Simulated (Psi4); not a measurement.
# triplet GaSiH4F at 5 levels

Aim: a comparison of 5 runs (UB3LYP/def2-SVP, UM06-L/def2-SVP, UPBE/def2-SVP, UPBE0/def2-SVP, USVWN5/def2-SVP) of triplet GaSiH4F. 

The calculation is run with Psi4 1.11.

**1. The structure to begin with**

GaSiH4F: 7 atoms, total charge 0, spin state triplet. As SMILES of the parent species, `[F][GaH][SiH3]`. Geometry: relaxed at PBE0-D4/def2-TZVP. That shape belongs to the parent species and isn't relaxed for this state.

Bond lengths: F1–Ga2 1.766 Å, Ga2–Si3 2.406 Å, Ga2–H4 1.565 Å, Si3–H5 1.487 Å, Si3–H6 1.487 Å, Si3–H7 1.487 Å. Angles: F1–Ga2–Si3 112.7°, F1–Ga2–H4 112.3°, Si3–Ga2–H4 135.0°, Ga2–Si3–H5 109.4°, Ga2–Si3–H6 111.2°, Ga2–Si3–H7 109.6°, H5–Si3–H6 108.8°, H5–Si3–H7 108.9°, H6–Si3–H7 108.9°.

**2. The energy at UB3LYP/def2-SVP (run 1)**

Contents of fgah4si.xyz:

```xyz
7
FGaH4Si
F      0.231600    -2.152100     1.342200
Ga     0.019100    -0.400000     1.279300
Si    -0.029700     0.450800    -0.970800
H     -0.096900     0.235400     2.704700
H     -1.196100    -0.125700    -1.691600
H     -0.144400     1.933400    -0.983000
H      1.216400     0.058100    -1.680800
```

Contents of run.py:

```python
import psi4

psi4.set_memory(1600000000)
psi4.set_num_threads(1)
psi4.core.set_output_file('fgah4si.out', False)

with open('fgah4si.xyz') as f:
    atoms = ''.join(f.readlines()[2:])
m = psi4.geometry('0 3\n' + atoms + 'symmetry c1')

options = {'reference': 'uks', 'puream': True, 'e_convergence': 1e-09, 'd_convergence': 1e-08, 'scf_type': 'pk', 'dft_radial_points': 99, 'dft_spherical_points': 590, 'maxiter': 100}
psi4.set_options(options)

e, wfn = psi4.energy('b3lyp/def2-SVP', molecule=m, return_wfn=True)
print(f'total energy {e:.8f} hartree = {e * 27.211386:.5f} eV')
```

On the command line:

```sh
$ python run.py
```

fgah4si.out:

```text
[...]
  Running in c1 symmetry.
[...]
  Nuclear repulsion =  246.997178545031261
[...]
  Multiplicity = 3
[...]
  Nalpha       = 30
  Nbeta        = 28
[...]
    Number of basis functions: 84
[...]
   @UKS iter   1: -2314.29087285057358   -1.74413e+00   3.00332e-02 DIIS/ADIIS
[...]
   @UKS iter  17: -2316.12257885231293   -9.09495e-13   2.83754e-09 DIIS
[...]
   @S^2 Observed:                2.004297751E+00
[...]
    Orbital Energies [Eh]
    ---------------------
    Alpha Occupied:
       1A   -372.542328     2A    -66.174886     3A    -45.926542
       4A    -40.691566     5A    -40.691334     6A    -40.689628
       7A    -24.645200     8A     -5.517595     9A     -5.343090
      10A     -3.804881    11A     -3.801892    12A     -3.800132
      13A     -3.709357    14A     -3.702930    15A     -3.702338
      16A     -1.108126    17A     -0.859175    18A     -0.857891
      19A     -0.855068    20A     -0.851394    21A     -0.847840
      22A     -0.592110    23A     -0.480336    24A     -0.408344
      25A     -0.394747    26A     -0.391614    27A     -0.383577
      28A     -0.382893    29A     -0.334408    30A     -0.136808
    Alpha Virtual:
[...]
  @UKS Final Energy: -2316.12257885231293
   => Energetics <=
    Nuclear Repulsion Energy =            246.9971785450312609
    One-Electron Energy =               -3718.2747589718824202
    Two-Electron Energy =                1242.0549590115595038
    DFT Exchange-Correlation Energy =     -86.8999574370212144
    Empirical Dispersion Energy =           0.0000000000000000
    VV10 Nonlocal Energy =                  0.0000000000000000
    Total Energy =                      -2316.1225788523129268
[...]
 Multipole Moments:
 ------------------------------------------------------------------------------------
     Multipole            Electronic (a.u.)      Nuclear  (a.u.)        Total (a.u.)
 ------------------------------------------------------------------------------------
 L = 1.  Multiply by 2.5417464519 to convert [e a0] to [Debye]
 Dipole X            :          0.2901965           -0.4068427           -0.1166462
 Dipole Y            :         -3.9134454            4.9629024            1.0494571
 Dipole Z            :          7.9043213           -8.5775386           -0.6732173
 Magnitude           :                                                    1.2522731
[...]
```

Standard output:

```text
total energy -2316.12257885 hartree = -63024.90552 eV
```

It took 18 s on 1 thread of Intel Xeon 6975P-C (Granite Rapids), shared host; peak memory 1 GiB.

**3. Energy and gradient at UM06-L/def2-SVP (run 2)**

fgah4si.xyz is that of step 2.

Contents of job.py:

```python
import psi4

psi4.set_memory(1600000000)
psi4.set_num_threads(1)
psi4.core.set_output_file('psi4.out', False)

with open('fgah4si.xyz') as f:
    atoms = ''.join(f.readlines()[2:])
mol = psi4.geometry('0 3\n' + atoms + 'symmetry c1')

psi4.set_options({
    'basis': 'def2-SVP',
    'reference': 'uks',
    'puream': True,
    'e_convergence': 1e-09,
    'd_convergence': 1e-08,
    'scf_type': 'pk',
    'dft_radial_points': 99,
    'dft_spherical_points': 590,
    'maxiter': 100,
})

energy_value, wavefunction = psi4.gradient('m06-l', return_wfn=True)
print('gradient / Eh bohr^-1')
print(energy_value.np.round(6))
print(f'energy = {wavefunction.energy():.10f} Eh')
```

On the command line:

```sh
$ python job.py
```

psi4.out, shortened:

```text
[...]
  Running in c1 symmetry.
[...]
  Nuclear repulsion =  246.997178545031261
[...]
  Multiplicity = 3
[...]
  Nalpha       = 30
  Nbeta        = 28
[...]
    Number of basis functions: 84
[...]
   @UKS iter   1: -2314.03673983035924   -1.46576e+00   3.07913e-02 ADIIS/DIIS
[...]
   @UKS iter  17: -2315.98224956868080   -2.27374e-12   4.09875e-09 DIIS
[...]
   @S^2 Observed:                2.004269718E+00
[...]
  @UKS Final Energy: -2315.98224956868080
   => Energetics <=
    Nuclear Repulsion Energy =            246.9971785450312609
    One-Electron Energy =               -3718.8001238366286998
    Two-Electron Energy =                1263.6707405265792659
    DFT Exchange-Correlation Energy =    -107.8500448036623141
    Empirical Dispersion Energy =           0.0000000000000000
    VV10 Nonlocal Energy =                  0.0000000000000000
    Total Energy =                      -2315.9822495686807997
[...]
 Multipole Moments:
 ------------------------------------------------------------------------------------
     Multipole            Electronic (a.u.)      Nuclear  (a.u.)        Total (a.u.)
 ------------------------------------------------------------------------------------
 L = 1.  Multiply by 2.5417464519 to convert [e a0] to [Debye]
 Dipole X            :          0.2961745           -0.4068427           -0.1106682
 Dipole Y            :         -3.9978944            4.9629024            0.9650080
 Dipole Z            :          7.9973797           -8.5775386           -0.5801589
 Magnitude           :                                                    1.1314028
[...]
  -Total Gradient:
     Atom            X                  Y                   Z
    ------   -----------------  -----------------  -----------------
       1       -0.001424102097     0.011258176580     0.005581008414
       2       -0.000016418340    -0.002698133996    -0.012422975737
       3        0.000779228142    -0.007757045680     0.010067097719
       4        0.000957871265    -0.008650575564     0.002427695525
       5        0.001826426194     0.003874334325     0.001636941244
       6        0.000265216271     0.000150010541    -0.008047339214
       7       -0.002374600993     0.004001180554     0.000660857248
[...]
```

The script printed:

```text
gradient / Eh bohr^-1
[[-1.4240e-03  1.1258e-02  5.5810e-03]
 [-1.6000e-05 -2.6980e-03 -1.2423e-02]
 [ 7.7900e-04 -7.7570e-03  1.0067e-02]
 [ 9.5800e-04 -8.6510e-03  2.4280e-03]
 [ 1.8260e-03  3.8740e-03  1.6370e-03]
 [ 2.6500e-04  1.5000e-04 -8.0470e-03]
 [-2.3750e-03  4.0010e-03  6.6100e-04]]
energy = -2315.9822495687 Eh
```

It took 37 s on 1 thread of Intel Xeon 6975P-C (Granite Rapids), shared host; peak memory 0.9 GiB.

Runs 3 to 4 aren't shown in full; the table further down has their settings and results.

**4. Energy and gradient at USVWN5/def2-SVP (run 5)**

Contents of input.inp:

```
memory 1600 MB

molecule {
  0 3
  F      0.231600    -2.152100     1.342200
  Ga     0.019100    -0.400000     1.279300
  Si    -0.029700     0.450800    -0.970800
  H     -0.096900     0.235400     2.704700
  H     -1.196100    -0.125700    -1.691600
  H     -0.144400     1.933400    -0.983000
  H      1.216400     0.058100    -1.680800
  units angstrom
  symmetry c1
}

set {
  basis                def2-SVP
  reference            uks
  puream               true
  e_convergence        1e-09
  d_convergence        1e-08
  scf_type             pk
  dft_radial_points    99
  dft_spherical_points 590
  maxiter              100
}

E, wfn = gradient("scf", dft_functional={"name": "SVWN5", "x_functionals": {"LDA_X": {}}, "c_functionals": {"LDA_C_VWN": {}}}, return_wfn=True)
oeprop(wfn, "DIPOLE", "LOWDIN_CHARGES", "QUADRUPOLE")
print_variables()
```

On the command line:

```sh
$ psi4 input.inp input.out -n 1
```

input.out, shortened:

```text
[...]
  Running in c1 symmetry.
[...]
  Nuclear repulsion =  246.997178545031261
[...]
  Multiplicity = 3
[...]
  Nalpha       = 30
  Nbeta        = 28
[...]
    Number of basis functions: 84
[...]
   @UKS iter   1: -2309.09386615292033   -1.13368e+00   3.16744e-02 ADIIS/DIIS
[...]
   @UKS iter  16: -2311.20785306991820   -5.91172e-12   4.83720e-09 DIIS
[...]
   @S^2 Observed:                2.001456419E+00
[...]
  @UKS Final Energy: -2311.20785306991820
   => Energetics <=
    Nuclear Repulsion Energy =            246.9971785450312609
    One-Electron Energy =               -3717.6325464258106877
    Two-Electron Energy =                1262.3142542720456731
    DFT Exchange-Correlation Energy =    -102.8867394611843054
    Empirical Dispersion Energy =           0.0000000000000000
    VV10 Nonlocal Energy =                  0.0000000000000000
    Total Energy =                      -2311.2078530699182011
[...]
  -Total Gradient:
     Atom            X                  Y                   Z
    ------   -----------------  -----------------  -----------------
       1        0.000037205909    -0.000671413379     0.004225335975
       2       -0.001274844471     0.006886113561    -0.003664157081
       3        0.000562680942    -0.003406835453    -0.000929000996
       4        0.000890172230    -0.007778223734     0.001047300686
       5        0.006823289876     0.005772053458     0.003577821409
       6        0.000649099655    -0.005903470441    -0.007114426634
       7       -0.007674196263     0.004988681612     0.002778193751
[...]
 Multipole Moments:
 ------------------------------------------------------------------------------------
     Multipole            Electronic (a.u.)      Nuclear  (a.u.)        Total (a.u.)
 ------------------------------------------------------------------------------------
[...]
```

Wall time 14 s (1 thread of Intel Xeon 6975P-C (Granite Rapids), shared host); peak memory 0.51 GiB.

**5. The series**

```
run            level      task   energy (Eh)  dipole moment (D)  HOMO energy (eV)   ⟨S²⟩  wall time
  1  UB3LYP/def2-SVP    energy  -2316.122579               3.18             -3.72  2.004       18 s
  2  UM06-L/def2-SVP  gradient  -2315.982250               2.88             -3.10  2.004       37 s
  3    UPBE/def2-SVP  gradient  -2315.511196               2.69             -3.13  2.002       20 s
  4   UPBE0/def2-SVP  gradient  -2315.575136               3.29             -4.03  2.004       21 s
  5  USVWN5/def2-SVP  gradient  -2311.207853               2.77             -3.15  2.001       14 s
```

**6. Summary of results**

```
                                 quantity           value
                      run 5: total energy  -2311.20785 Eh
                     run 5: dipole moment          2.77 D
run 5: HOMO energy (highest over α and β)        -3.15 eV
                              run 5: ⟨S²⟩           2.001
          run 5: largest force on an atom      0.495 eV/Å
```

**Reading.** The dipole moment (its size) runs from 2.69 D (UPBE/def2-SVP) to 3.29 D (UPBE0/def2-SVP). Totals of different functionals can't be ranked against each other. All runs together took 1.8 min, the longest 37 s.
